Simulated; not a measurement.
# C₂H₈OSi: two torsions

How does the energy of C₂H₈OSi, SMILES CO[SiH2]C change over two coordinates at once? A grid of runs gives the map.

Method: RKS PBE-D4/def2-SVP; program: unnamed code.

### Step 1. Starting geometry

SMILES `CO[SiH2]C`, 12 atoms, charge 0, spin multiplicity 1.

Atoms are counted from 1 here; the program's logs count them from 0.

Bond lengths: C1–O2 1.411 Å, C1–H5 1.111 Å, C1–H6 1.117 Å, C1–H7 1.117 Å, O2–Si3 1.685 Å, Si3–C4 1.884 Å, Si3–H8 1.513 Å, Si3–H9 1.500 Å, C4–H10 1.109 Å, C4–H11 1.110 Å, C4–H12 1.109 Å. Angles: O2–C1–H5 108.8°, O2–C1–H6 112.4°, O2–C1–H7 112.6°, H5–C1–H6 107.7°, H5–C1–H7 107.6°, H6–C1–H7 107.6°, C1–O2–Si3 123.0°, O2–Si3–C4 112.3°, O2–Si3–H8 109.7°, O2–Si3–H9 104.9°, C4–Si3–H8 109.3°, C4–Si3–H9 110.8°, H8–Si3–H9 109.8°, Si3–C4–H10 111.6°, Si3–C4–H11 110.2°, Si3–C4–H12 110.9°, H10–C4–H11 107.6°, H10–C4–H12 108.3° and more.

Coordinates:

```xyz
12
charge 0, multiplicity 1
C     0.09818    1.61442   -1.02558
O     0.74076    0.35843   -1.05112
Si    0.82730   -0.65561    0.29220
C    -0.86601   -1.29531    0.81510
H     0.24686    2.11155   -2.00757
H     0.51253    2.28907   -0.23765
H    -1.00194    1.52986   -0.85405
H     1.46161    0.08302    1.44978
H     1.71514   -1.78669   -0.13553
H    -1.53155   -0.47067    1.14332
H    -0.76382   -2.00252    1.66496
H    -1.36215   -1.83066   -0.01996
```

This geometry comes from a loose relaxation at PBE in a small basis, which is not shown.

### Step 3. The grid

The axes are (1) dihedral C1–O2–Si3–C4: 12 values from −180 to 150 °, periodic; (2) dihedral H5–C1–O2–Si3: 13 values from 84 to 264 °.

Nothing else is relaxed (all other coordinates rigid). Energies count from the relaxed molecule at the same level. Points are written as (first, second).

(The set-up runs are not shown.)

### Step 4. The run at (150°, 159°)

Contents of input.yaml:

```yaml
crystal:
  periodic: [false, false, false]
  atoms:
    - { symbol: C, position_ang: [0.096554, 1.613032, -1.025505] }
    - { symbol: O, position_ang: [0.734951, 0.354739, -1.057838] }
    - { symbol: Si, position_ang: [1.148558, -0.494657, 0.337753] }
    - { symbol: C, position_ang: [1.120103, -2.359908, 0.073478] }
    - { symbol: H, position_ang: [0.270132, 2.12686, -1.993962] }
    - { symbol: H, position_ang: [0.493217, 2.271627, -0.216103] }
    - { symbol: H, position_ang: [-1.006849, 1.528985, -0.882008] }
    - { symbol: H, position_ang: [0.194129, -0.133855, 1.454411] }
    - { symbol: H, position_ang: [2.53286, -0.027204, 0.678087] }
    - { symbol: H, position_ang: [0.102456, -2.72256, -0.177727] }
    - { symbol: H, position_ang: [1.444632, -2.883333, 0.996912] }
    - { symbol: H, position_ang: [1.805397, -2.653609, -0.747283] }
basis:
  gaussian: { orbitals: def2-SVP }
hamiltonian:
  xc: pbe
  dispersion: d4
output:
  forces: true
```

Started as:

```
$ dft run input.yaml --threads 1 --pin off --max-ram 2560MiB --backend cpu --events-out ev --progress --plain --runs-dir out
```

Further runs follow: all other points of the grid.

Before running it: what results should come out? Wanted: lowest point; highest computed point; largest force on an atom.

**Answer**, as computed:

| quantity | value |
| --- | --- |
| lowest point | (60°, 174°), 0.15 kJ/mol |
| highest computed point | (0°, 99°), 11.7 kJ/mol above the lowest |
| largest force on an atom (eV/Å) | 0.04 at (60°, 174°) to 0.69 at (150°, 84°); 0.04 at the lowest point |
| time for the whole task | 12 min on 1 thread, shared host |

**Reading.** The lowest computed point is at (60°, 174°), 0.15 kJ/mol from the relaxed molecule at the same level. Higher local minima lie near (−180°, 174°) (1.3 kJ/mol above the lowest at that grid point); (−60°, 189°) (3.0 kJ/mol above the lowest at that grid point). The highest computed point, (0°, 99°), lies 11.7 kJ/mol above the lowest. On the interpolated surface the easiest way out of the lowest well to the well at (−180°, 174°) passes a barrier of about 6 kJ/mol. Round the minimum the valley is somewhat tilted: raising dihedral C1–O2–Si3–C4 shifts the best value of dihedral H5–C1–O2–Si3 downwards (coupling k₁₂/√(k₁₁k₂₂) about 0.3).

Hardware used for the timed run behind this: one thread of Arm Neoverse V1. The machine was shared, and the program was a development build.
